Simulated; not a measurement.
# TbAgS2: the cost of one run

Program: an electronic-structure code. Level of theory: DFT PBE, scalar-relativistic, plane waves, PAW; 4f electrons in the core of a trivalent norm-conserving potential. These are calculated values, not measurements.

1 further run of the same task is left out (it didn't finish).

## Step 1: The system as given

It takes space group P4/mmm (No. 123, tetragonal). Conventional cell: a = 4.474 Å, b = 4.474 Å, c = 4.474 Å, α = 90.00°, β = 90.00°, γ = 90.00°. Around Tb (site symmetry 4/mmm) lie 4 Ag at 3.16 Å and 8 S at 3.16 Å. Ag (site symmetry 4/mmm) has 4 Tb at 3.16 Å and 8 S at 3.16 Å in its first shell of neighbours. S (site symmetry mmm) has 4 Tb at 3.16 Å and 4 Ag at 3.16 Å and 4 S at 3.16 Å in its first shell of neighbours.

Structure file:

```cif
data_structure
_symmetry_space_group_name_H-M 'P4/mmm'
_symmetry_Int_Tables_number 123
_cell_length_a 4.4744
_cell_length_b 4.4744
_cell_length_c 4.4744
_cell_angle_alpha 90.000
_cell_angle_beta 90.000
_cell_angle_gamma 90.000
_cell_volume 89.58
loop_
_atom_site_label
_atom_site_type_symbol
_atom_site_symmetry_multiplicity
_atom_site_Wyckoff_symbol
_atom_site_fract_x
_atom_site_fract_y
_atom_site_fract_z
_atom_site_occupancy
Tb1 Tb 1 a 0.00000 0.00000 0.00000 1
Ag1 Ag 1 c 0.50000 0.50000 0.00000 1
S1 S 2 e 0.00000 0.50000 0.50000 1
```

A structure generator made this guess: species swapped into a database cell of ZnCu2Ni (P4/mmm, No. 123), with Ag on the Zn sites, S on the Cu sites and Tb on the Ni sites. Lengths come from tabulated atomic sizes and are only a guess.

## Step 2: The guess as it stands, on a coarse mesh

input.yaml

```yaml
crystal:
  lattice:
    - [4.47444016, 0.0, 0.0]
    - [0.0, 4.47444016, 0.0]
    - [0.0, 0.0, 4.47444016]
  atoms:
    - { symbol: Tb, position: [0.0, 0.0, 0.0] }
    - { symbol: Ag, position: [0.5, 0.5, 0.0] }
    - { symbol: S, position: [0.0, 0.5, 0.5] }
    - { symbol: S, position: [0.5, 0.0, 0.5] }
basis:
  ecutwfc: 690
kpoints:
  mp_grid: { grid: [4, 4, 4] }
hamiltonian:
  xc: pbe
  pseudopotentials:
    kind: paw
    paw: { Tb: "pseudopotentials/pbe/nc/lanthanide_3plus/Tb.nc.paw" }
scf:
  occupations: { method: gaussian, width: 0.1 }
  lower_state_search: "off"
output:
  forces: true
  stress: true
  eigenvalues: true
```

Started as:

```sh
$ dft run input.yaml --threads 1 --pin off --max-ram 2560MiB --backend cpu --events-out ev --progress --plain --runs-dir out
```

**Question.** How long does this run take on 1 thread of Intel Xeon at 2.50GHz (Skylake/Cascade Lake), shared host, and how much memory does it need?

About 11 s, with a peak of 0.41 GiB.
